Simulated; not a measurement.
# Al48CN47 defect cell: magnetic states


Program: an electronic-structure code. Level of theory: DFT PBE, scalar-relativistic, plane waves, PAW. These are calculated values, not measurements.

### 1 The system as given

Symmetry: Pm, No. 6, monoclinic system. Conventional cell: a = 9.962 Å, b = 9.339 Å, c = 10.784 Å, α = 90.00°, β = 90.00°, γ = 90.00°. C (site symmetry m) is surrounded by 4 Al at 1.89 to 1.90 Å. Around Al (site symmetry m) lie 3 N at 1.89 to 1.90 Å and 1 C at 1.89 Å. Around Al (site symmetry 1) lie 3 N at 1.89 to 1.90 Å and 1 C at 1.89 Å. Around Al (site symmetry m) lie 3 N at 1.89 Å and 1 C at 1.90 Å. Around N (site symmetry m) lie 4 Al at 1.89 to 1.90 Å. N (site symmetry 1) is surrounded by 4 Al at 1.89 to 1.90 Å. Only part of the 64 independent sites is listed.

The input asks for a charge of -1 e on the cell.

Structure file:

```cif
data_structure
_symmetry_space_group_name_H-M 'P 1'
_symmetry_Int_Tables_number 1
_cell_length_a 9.3390
_cell_length_b 10.7837
_cell_length_c 9.9620
_cell_angle_alpha 90.000
_cell_angle_beta 90.000
_cell_angle_gamma 90.000
_cell_volume 1003.27
loop_
_atom_site_label
_atom_site_type_symbol
_atom_site_fract_x
_atom_site_fract_y
_atom_site_fract_z
_atom_site_occupancy
C1 C 0.00000 0.00000 0.19100 1
Al1 Al 0.00000 0.16667 0.25000 1
Al2 Al 0.16667 0.91667 0.25000 1
Al3 Al 0.83333 0.91667 0.25000 1
Al4 Al 0.00000 0.00000 0.00000 1
N1 N 0.00000 0.16667 0.44100 1
N2 N 0.00000 0.16667 0.94100 1
N3 N 0.16667 0.91667 0.44100 1
N4 N 0.16667 0.91667 0.94100 1
N5 N 0.83333 0.91667 0.44100 1
N6 N 0.83333 0.91667 0.94100 1
Al5 Al 0.00000 0.00000 0.50000 1
N7 N 0.33333 0.00000 0.19100 1
N8 N 0.66667 0.00000 0.19100 1
N9 N 0.16667 0.25000 0.19100 1
N10 N 0.16667 0.75000 0.19100 1
N11 N 0.83333 0.25000 0.19100 1
N12 N 0.83333 0.75000 0.19100 1
Al6 Al 0.00000 0.66667 0.25000 1
Al7 Al 0.33333 0.16667 0.25000 1
Al8 Al 0.66667 0.16667 0.25000 1
Al9 Al 0.33333 0.00000 0.00000 1
Al10 Al 0.66667 0.00000 0.00000 1
Al11 Al 0.16667 0.25000 0.00000 1
Al12 Al 0.16667 0.75000 0.00000 1
Al13 Al 0.83333 0.25000 0.00000 1
Al14 Al 0.83333 0.75000 0.00000 1
N13 N 0.00000 0.66667 0.44100 1
N14 N 0.00000 0.66667 0.94100 1
N15 N 0.33333 0.16667 0.44100 1
N16 N 0.33333 0.16667 0.94100 1
N17 N 0.66667 0.16667 0.44100 1
N18 N 0.66667 0.16667 0.94100 1
Al15 Al 0.33333 0.00000 0.50000 1
Al16 Al 0.66667 0.00000 0.50000 1
Al17 Al 0.16667 0.25000 0.50000 1
Al18 Al 0.16667 0.75000 0.50000 1
Al19 Al 0.83333 0.25000 0.50000 1
Al20 Al 0.83333 0.75000 0.50000 1
Al21 Al 0.00000 0.16667 0.75000 1
Al22 Al 0.16667 0.91667 0.75000 1
Al23 Al 0.83333 0.91667 0.75000 1
Al24 Al 0.33333 0.66667 0.25000 1
Al25 Al 0.66667 0.66667 0.25000 1
Al26 Al 0.16667 0.41667 0.25000 1
Al27 Al 0.50000 0.91667 0.25000 1
Al28 Al 0.83333 0.41667 0.25000 1
N19 N 0.00000 0.00000 0.69100 1
N20 N 0.33333 0.66667 0.44100 1
N21 N 0.33333 0.66667 0.94100 1
N22 N 0.66667 0.66667 0.44100 1
N23 N 0.66667 0.66667 0.94100 1
N24 N 0.16667 0.41667 0.44100 1
N25 N 0.16667 0.41667 0.94100 1
N26 N 0.50000 0.91667 0.44100 1
N27 N 0.50000 0.91667 0.94100 1
N28 N 0.83333 0.41667 0.44100 1
N29 N 0.83333 0.41667 0.94100 1
N30 N 0.00000 0.50000 0.19100 1
N31 N 0.50000 0.25000 0.19100 1
N32 N 0.50000 0.75000 0.19100 1
Al29 Al 0.00000 0.66667 0.75000 1
Al30 Al 0.33333 0.16667 0.75000 1
Al31 Al 0.66667 0.16667 0.75000 1
Al32 Al 0.00000 0.50000 0.00000 1
Al33 Al 0.50000 0.25000 0.00000 1
Al34 Al 0.50000 0.75000 0.00000 1
N33 N 0.33333 0.00000 0.69100 1
N34 N 0.66667 0.00000 0.69100 1
N35 N 0.16667 0.25000 0.69100 1
N36 N 0.16667 0.75000 0.69100 1
N37 N 0.83333 0.25000 0.69100 1
N38 N 0.83333 0.75000 0.69100 1
Al35 Al 0.00000 0.50000 0.50000 1
Al36 Al 0.50000 0.25000 0.50000 1
Al37 Al 0.50000 0.75000 0.50000 1
N39 N 0.33333 0.50000 0.19100 1
N40 N 0.66667 0.50000 0.19100 1
Al38 Al 0.33333 0.66667 0.75000 1
Al39 Al 0.66667 0.66667 0.75000 1
Al40 Al 0.16667 0.41667 0.75000 1
Al41 Al 0.50000 0.91667 0.75000 1
Al42 Al 0.83333 0.41667 0.75000 1
Al43 Al 0.50000 0.41667 0.25000 1
Al44 Al 0.33333 0.50000 0.00000 1
Al45 Al 0.66667 0.50000 0.00000 1
N41 N 0.50000 0.41667 0.44100 1
N42 N 0.50000 0.41667 0.94100 1
Al46 Al 0.33333 0.50000 0.50000 1
Al47 Al 0.66667 0.50000 0.50000 1
N43 N 0.00000 0.50000 0.69100 1
N44 N 0.50000 0.25000 0.69100 1
N45 N 0.50000 0.75000 0.69100 1
Al48 Al 0.50000 0.41667 0.75000 1
N46 N 0.33333 0.50000 0.69100 1
N47 N 0.66667 0.50000 0.69100 1
```

### 2 Charge -1, relaxed

Input file input.yaml:

```yaml
crystal:
  lattice:
    - [9.339, 0.0, 0.0]
    - [0.0, 10.78374833, 0.0]
    - [0.0, 0.0, 9.962]
  atoms:
    - { symbol: C, position: [0.0, 0.0, 0.191] }
    - { symbol: Al, position: [0.0, 0.16666667, 0.25] }
    - { symbol: Al, position: [0.16666667, 0.91666667, 0.25] }
    - { symbol: Al, position: [0.83333333, 0.91666667, 0.25] }
    - { symbol: Al, position: [0.0, 0.0, 0.0] }
    - { symbol: "N", position: [0.0, 0.16666667, 0.441] }
    - { symbol: "N", position: [0.0, 0.16666667, 0.941] }
    - { symbol: "N", position: [0.16666667, 0.91666667, 0.441] }
    - { symbol: "N", position: [0.16666667, 0.91666667, 0.941] }
    - { symbol: "N", position: [0.83333333, 0.91666667, 0.441] }
    - { symbol: "N", position: [0.83333333, 0.91666667, 0.941] }
    - { symbol: Al, position: [0.0, 0.0, 0.5] }
    - { symbol: "N", position: [0.33333333, 0.0, 0.191] }
    - { symbol: "N", position: [0.66666667, 0.0, 0.191] }
    - { symbol: "N", position: [0.16666667, 0.25, 0.191] }
    - { symbol: "N", position: [0.16666667, 0.75, 0.191] }
    - { symbol: "N", position: [0.83333333, 0.25, 0.191] }
    - { symbol: "N", position: [0.83333333, 0.75, 0.191] }
    - { symbol: Al, position: [0.0, 0.66666667, 0.25] }
    - { symbol: Al, position: [0.33333333, 0.16666667, 0.25] }
    - { symbol: Al, position: [0.66666667, 0.16666667, 0.25] }
    - { symbol: Al, position: [0.33333333, 0.0, 0.0] }
    - { symbol: Al, position: [0.66666667, 0.0, 0.0] }
    - { symbol: Al, position: [0.16666667, 0.25, 0.0] }
    - { symbol: Al, position: [0.16666667, 0.75, 0.0] }
    - { symbol: Al, position: [0.83333333, 0.25, 0.0] }
    - { symbol: Al, position: [0.83333333, 0.75, 0.0] }
    - { symbol: "N", position: [0.0, 0.66666667, 0.441] }
    - { symbol: "N", position: [0.0, 0.66666667, 0.941] }
    - { symbol: "N", position: [0.33333333, 0.16666667, 0.441] }
    - { symbol: "N", position: [0.33333333, 0.16666667, 0.941] }
    - { symbol: "N", position: [0.66666667, 0.16666667, 0.441] }
    - { symbol: "N", position: [0.66666667, 0.16666667, 0.941] }
    - { symbol: Al, position: [0.33333333, 0.0, 0.5] }
    - { symbol: Al, position: [0.66666667, 0.0, 0.5] }
    - { symbol: Al, position: [0.16666667, 0.25, 0.5] }
    - { symbol: Al, position: [0.16666667, 0.75, 0.5] }
    - { symbol: Al, position: [0.83333333, 0.25, 0.5] }
    - { symbol: Al, position: [0.83333333, 0.75, 0.5] }
    - { symbol: Al, position: [0.0, 0.16666667, 0.75] }
    - { symbol: Al, position: [0.16666667, 0.91666667, 0.75] }
    - { symbol: Al, position: [0.83333333, 0.91666667, 0.75] }
    - { symbol: Al, position: [0.33333333, 0.66666667, 0.25] }
    - { symbol: Al, position: [0.66666667, 0.66666667, 0.25] }
    - { symbol: Al, position: [0.16666667, 0.41666667, 0.25] }
    - { symbol: Al, position: [0.5, 0.91666667, 0.25] }
    - { symbol: Al, position: [0.83333333, 0.41666667, 0.25] }
    - { symbol: "N", position: [0.0, 0.0, 0.691] }
    - { symbol: "N", position: [0.33333333, 0.66666667, 0.441] }
    - { symbol: "N", position: [0.33333333, 0.66666667, 0.941] }
    - { symbol: "N", position: [0.66666667, 0.66666667, 0.441] }
    - { symbol: "N", position: [0.66666667, 0.66666667, 0.941] }
    - { symbol: "N", position: [0.16666667, 0.41666667, 0.441] }
    - { symbol: "N", position: [0.16666667, 0.41666667, 0.941] }
    - { symbol: "N", position: [0.5, 0.91666667, 0.441] }
    - { symbol: "N", position: [0.5, 0.91666667, 0.941] }
    - { symbol: "N", position: [0.83333333, 0.41666667, 0.441] }
    - { symbol: "N", position: [0.83333333, 0.41666667, 0.941] }
    - { symbol: "N", position: [0.0, 0.5, 0.191] }
    - { symbol: "N", position: [0.5, 0.25, 0.191] }
    - { symbol: "N", position: [0.5, 0.75, 0.191] }
    - { symbol: Al, position: [0.0, 0.66666667, 0.75] }
    - { symbol: Al, position: [0.33333333, 0.16666667, 0.75] }
    - { symbol: Al, position: [0.66666667, 0.16666667, 0.75] }
    - { symbol: Al, position: [0.0, 0.5, 0.0] }
    - { symbol: Al, position: [0.5, 0.25, 0.0] }
    - { symbol: Al, position: [0.5, 0.75, 0.0] }
    - { symbol: "N", position: [0.33333333, 0.0, 0.691] }
    - { symbol: "N", position: [0.66666667, 0.0, 0.691] }
    - { symbol: "N", position: [0.16666667, 0.25, 0.691] }
    - { symbol: "N", position: [0.16666667, 0.75, 0.691] }
    - { symbol: "N", position: [0.83333333, 0.25, 0.691] }
    - { symbol: "N", position: [0.83333333, 0.75, 0.691] }
    - { symbol: Al, position: [0.0, 0.5, 0.5] }
    - { symbol: Al, position: [0.5, 0.25, 0.5] }
    - { symbol: Al, position: [0.5, 0.75, 0.5] }
    - { symbol: "N", position: [0.33333333, 0.5, 0.191] }
    - { symbol: "N", position: [0.66666667, 0.5, 0.191] }
    - { symbol: Al, position: [0.33333333, 0.66666667, 0.75] }
    - { symbol: Al, position: [0.66666667, 0.66666667, 0.75] }
    - { symbol: Al, position: [0.16666667, 0.41666667, 0.75] }
    - { symbol: Al, position: [0.5, 0.91666667, 0.75] }
    - { symbol: Al, position: [0.83333333, 0.41666667, 0.75] }
    - { symbol: Al, position: [0.5, 0.41666667, 0.25] }
    - { symbol: Al, position: [0.33333333, 0.5, 0.0] }
    - { symbol: Al, position: [0.66666667, 0.5, 0.0] }
    - { symbol: "N", position: [0.5, 0.41666667, 0.441] }
    - { symbol: "N", position: [0.5, 0.41666667, 0.941] }
    - { symbol: Al, position: [0.33333333, 0.5, 0.5] }
    - { symbol: Al, position: [0.66666667, 0.5, 0.5] }
    - { symbol: "N", position: [0.0, 0.5, 0.691] }
    - { symbol: "N", position: [0.5, 0.25, 0.691] }
    - { symbol: "N", position: [0.5, 0.75, 0.691] }
    - { symbol: Al, position: [0.5, 0.41666667, 0.75] }
    - { symbol: "N", position: [0.33333333, 0.5, 0.691] }
    - { symbol: "N", position: [0.66666667, 0.5, 0.691] }
total_charge: -1
scf:
  occupations: { method: fixed }
output:
  forces: true
  stress: false
  eigenvalues: true
  efg: { quadrupole_moments_barn: { Al: 0.1466 } }
  charged_corrections: { epsilon: [8.2, 8.2, 9.7] }
kpoints:
  mp_grid: { grid: [2, 2, 2], shift: [0, 0, 0] }
hamiltonian:
  xc: pbe
relax:
  f_tol: 0.02
  max_steps: 60
```

Command:

```
dft run input.yaml --threads 8 --pin off --max-ram 18432MiB --backend cpu --events-out ev --progress --plain --runs-dir out
```

Log:

```text
Warning: RAYON_NUM_THREADS=8 ignored (pool sized by the plan → 8); use --threads N
Engine: dft, x86_64-unknown-linux-gnu
Pseudopotentials: kind: paw
Pseudopotential: C, paw, valence charge 4, recommended cutoff 420 eV (normal), C.paw
Pseudopotential: Al, paw, valence charge 3, recommended cutoff 420 eV (normal), Al.paw
Pseudopotential: N, paw, valence charge 5, recommended cutoff 420 eV (normal), N.paw
Functional definition: PBE
  parameter kappa = 0.804
  parameter beta = 0.06672455060314922
  exchange = pbe_x(kappa = kappa, mu = beta*pi^2/3)
  correlation = pbe_c(beta = beta)
Crystal: 96 atoms, lattice volume = 1003.267 Å³
Basis set: ecut = 420 eV, 19599 PW (Γ), exchange–correlation on 128×150×144 points (8 copies of the dense FFT grid, shifted against one another)
Bands: 288, of which v1, the nominal top of the filled ones, is band 192 counted from 1 (191 counted from 0)
Symmetry: 2 space group operations
Space group: Pm (ITA 6), of the structure as read, at distance tolerance 1.0e-4 Å
k-points: 8
Non-local potential: C, projectors of the file, l = 0: 2, l = 1: 2, l = 2: 1
Non-local potential: Al, projectors of the file, l = 0: 2, l = 1: 2, l = 2: 1
Non-local potential: N, projectors of the file, l = 0: 2, l = 1: 2, l = 2: 1
PAW form: soft (Blöchl's): semilocal exchange-correlation on the pseudo side does not see the compensation charge
PAW one-centre angular grid: C, 110 points (default); XC on 64 Gauss nodes
PAW one-centre angular grid: Al, 110 points (default); XC on 64 Gauss nodes
PAW one-centre angular grid: N, 110 points (default); XC on 64 Gauss nodes
Initial density: superposition of atomic densities (neutral atoms scaled as one to the charged cell's electrons: chi_scale 0, normalization atom), corrected by the library's trained network
Initial wavefunctions: pseudopotential atomic-orbital guess
Functional: x = pbe(κ = 0.804, μ = 0.2195149727645171), c = pbe(β = 0.06672455060314922)
SCF iter   1: F=—  HF=-44217.976588 eV  |F-HF|=—  |Δ(HF+E_count)|=         —  Δρ=3.91e-3  dr2=2.97e-1  ethr=1.77e-3  ⟨swp⟩=5.0  Hψ=8455  notcnv=0  defer=724
preconditioner: auto → Resta (q_TF=auto, 2.325 Å⁻¹)  ε∞=4.1  [insulator: Δε(μ)=3.342 eV  Ē_g=13.102 eV  n_scr=218 (ndim 8)  ℏωp=23.0 eV  f_vac=0.000  ε∞_Penn≈4.1]
SCF iter   2: F=—  HF=-44217.900385 eV  |F-HF|=—  |Δ(HF+E_count)|=   7.62e-2  Δρ=1.09e-3  dr2=3.02e-2  ethr=7.75e-5  ⟨swp⟩=2.6  Hψ=3678  notcnv=0  defer=751
SCF iter   3: F=—  HF=-44217.895601 eV  |F-HF|=—  |Δ(HF+E_count)|=   4.78e-3  Δρ=5.82e-4  dr2=6.50e-3  ethr=7.87e-6  ⟨swp⟩=2.1  Hψ=2772  notcnv=0  defer=752
SCF iter   4: F=—  HF=-44217.888724 eV  |F-HF|=—  |Δ(HF+E_count)|=   6.88e-3  Δρ=1.29e-4  dr2=1.72e-4  ethr=1.69e-6  ⟨swp⟩=2.0  Hψ=3381  notcnv=0  defer=751
SCF iter   5: F=—  HF=-44217.888738 eV  |F-HF|=—  |Δ(HF+E_count)|=   1.46e-5  Δρ=4.75e-5  dr2=2.08e-5  ethr=4.49e-8  ⟨swp⟩=2.2  Hψ=3016  notcnv=0  defer=752
SCF iter   6: F=-44217.888735 eV  HF=-44217.888735 eV  |F-HF|=7.80e-7  |Δ(HF+E_count)|=   3.01e-6  Δρ=1.57e-5  dr2=2.34e-6  ethr=2.60e-9  ⟨swp⟩=18.5  Hψ=15431  notcnv=0
SCF 1 converged in 6 iterations: F = -44217.888735 eV  dr2 = 2.34e-6
relax step   1: F+E_penalty+E_count = -44217.88873463 eV  Δ(F+E_penalty+E_count) = +0.000e0 eV  max|allowed force component| = 8.771e-1 eV/Å  Δτ_max = 0.0000 Å  (6 SCF iters, dr2 threshold 1.00e-5 eV, accepted)
[... 10 lines left out ...]
relax step   2: F+E_penalty+E_count = -44218.11458990 eV  Δ(F+E_penalty+E_count) = -2.259e-1 eV  max|allowed force component| = 3.333e-1 eV/Å  Δτ_max = 0.0578 Å  (5 SCF iters, dr2 threshold 4.81e-5 eV, accepted)
[... 23 lines left out ...]
relax step   5: F+E_penalty+E_count = -44218.15332434 eV  Δ(F+E_penalty+E_count) = -2.226e-4 eV  max|allowed force component| = 1.170e-2 eV/Å  Δτ_max = 0.0049 Å  (5 SCF iters, accepted)
SCF converged after 5 iterations
Free energy (F): -44218.153324 eV
Harris-Foulkes:  -44218.153324 eV  (|F-HF|=5.17e-8)
Internal energy: -44218.153324 eV  (E = F + TS)
E sigma→0 (E₀):  -44218.153324 eV
Fermi energy:    7.924629 eV
[... 357 lines left out ...]
    - { symbol: Al, position: [0.8338656133623523, 0.9169150326375908, 0.7473098703985692] }
    - { symbol: Al, position: [0.3340977069014033, 0.6660366212205884, 0.2503011731836309] }
    - { symbol: Al, position: [0.6659022930985968, 0.6660366212205884, 0.2503011731836309] }
    - { symbol: Al, position: [0.16698414675950096, 0.41788136583803687, 0.2501344007014052] }
    - { symbol: Al, position: [0.5, 0.916467713439442, 0.25008067485812435] }
    - { symbol: Al, position: [0.8330158532404991, 0.41788136583803687, 0.2501344007014052] }
    - { symbol: N, position: [9.674502734817293e-22, 6.63697646592592e-5, 0.6866602309602776] }
    - { symbol: N, position: [0.3341076733300639, 0.6659759963668375, 0.4414954435164786] }
    - { symbol: N, position: [0.3335726401038678, 0.6664144940228294, 0.9411562312371287] }
    - { symbol: N, position: [0.6658923266699363, 0.6659759963668375, 0.4414954435164786] }
    - { symbol: N, position: [0.6664273598961322, 0.6664144940228294, 0.9411562312371287] }
    - { symbol: N, position: [0.16705923840918532, 0.4177258510958471, 0.44138390984620945] }
    - { symbol: N, position: [0.1666609462835232, 0.4170782567035464, 0.941220711080371] }
    - { symbol: N, position: [0.5, 0.9163694272813365, 0.44133647839833434] }
    - { symbol: N, position: [0.5, 0.9165416569983549, 0.9409876741271082] }
    - { symbol: N, position: [0.8329407615908145, 0.4177258510958471, 0.44138390984620945] }
    - { symbol: N, position: [0.8333390537164768, 0.4170782567035464, 0.941220711080371] }
    - { symbol: N, position: [9.674502734817293e-22, 0.5009898206851922, 0.1914956581184776] }
    - { symbol: N, position: [0.5, 0.24930303483553812, 0.19156605634207524] }
    - { symbol: N, position: [0.5, 0.749530329009346, 0.19129706028518983] }
    - { symbol: Al, position: [9.674502734817293e-22, 0.6666830166330817, 0.7506220106845615] }
    - { symbol: Al, position: [0.33327687802740247, 0.16659538342938224, 0.7506109179728966] }
    - { symbol: Al, position: [0.6667231219725976, 0.16659538342938224, 0.7506109179728966] }
    - { symbol: Al, position: [9.674502734817293e-22, 0.5004635858626407, 0.0006657898802085189] }
    - { symbol: Al, position: [0.5, 0.24932583744008502, 0.0009592986875629082] }
    - { symbol: Al, position: [0.5, 0.7501722568011133, 0.0003688276403258014] }
    - { symbol: N, position: [0.33414031402554917, 0.0005564467883707481, 0.6908776932382129] }
    - { symbol: N, position: [0.6658596859744509, 0.0005564467883707481, 0.6908776932382129] }
    - { symbol: N, position: [0.16775641736397415, 0.2506342564243471, 0.690838594302412] }
    - { symbol: N, position: [0.16669893868806673, 0.7488519367180423, 0.6908748033507351] }
    - { symbol: N, position: [0.8322435826360258, 0.2506342564243471, 0.690838594302412] }
    - { symbol: N, position: [0.8333010613119332, 0.7488519367180423, 0.6908748033507351] }
    - { symbol: Al, position: [9.674502734817293e-22, 0.5004707578556867, 0.49997210172775397] }
    - { symbol: Al, position: [0.5, 0.24927408422292976, 0.49973083644944205] }
    - { symbol: Al, position: [0.5, 0.7501873508185676, 0.5003426836671958] }
    - { symbol: N, position: [0.33447883980943827, 0.4997898151378698, 0.19131876463692998] }
    - { symbol: N, position: [0.6655211601905617, 0.4997898151378698, 0.19131876463692998] }
    - { symbol: Al, position: [0.33331828006219844, 0.6667725555189626, 0.7505856568656741] }
    - { symbol: Al, position: [0.6666817199378018, 0.6667725555189626, 0.7505856568656741] }
    - { symbol: Al, position: [0.16668036114298695, 0.4166160353850832, 0.7505350729846398] }
    - { symbol: Al, position: [0.5, 0.9169847836348115, 0.7505969612692596] }
    - { symbol: Al, position: [0.8333196388570131, 0.4166160353850832, 0.7505350729846398] }
    - { symbol: Al, position: [0.5, 0.4155002635565916, 0.2502426405069022] }
    - { symbol: Al, position: [0.3333615045200196, 0.49995477097364965, 0.000543843829308461] }
    - { symbol: Al, position: [0.6666384954799806, 0.49995477097364965, 0.000543843829308461] }
    - { symbol: N, position: [0.5, 0.41614954410190585, 0.4414912750019753] }
    - { symbol: N, position: [0.5, 0.4162448777682534, 0.9413776545464698] }
    - { symbol: Al, position: [0.33373547437052836, 0.4999199927553599, 0.5005475145394706] }
    - { symbol: Al, position: [0.6662645256294718, 0.4999199927553599, 0.5005475145394706] }
    - { symbol: N, position: [9.674502734817293e-22, 0.49989736452958294, 0.6911735835087935] }
    - { symbol: N, position: [0.5, 0.2499531217429375, 0.6910934706019336] }
    - { symbol: N, position: [0.5, 0.7500715261674575, 0.6913100945532014] }
    - { symbol: Al, position: [0.5, 0.41631429070274084, 0.7505469576775837] }
    - { symbol: N, position: [0.3336397736031827, 0.4999455085926344, 0.6915202839932424] }
    - { symbol: N, position: [0.6663602263968175, 0.4999455085926344, 0.6915202839932424] }
```

Run time: 80 s. Hardware: 8 threads of Intel Xeon 6975P-C (Granite Rapids), shared host; peak memory 10 GiB.

The steps of the relaxation:

```
step  energy from step 1 (eV/cell)  largest force component (eV/Å)
   1                        0.0000                          0.8771
   2                       -0.2259                          0.3333
   3                       -0.2632                          0.0874
   4                       -0.2644                          0.0425
   5                       -0.2646                          0.0117
```

Step 1 is the start.

(Continued in part 2 of 4.)
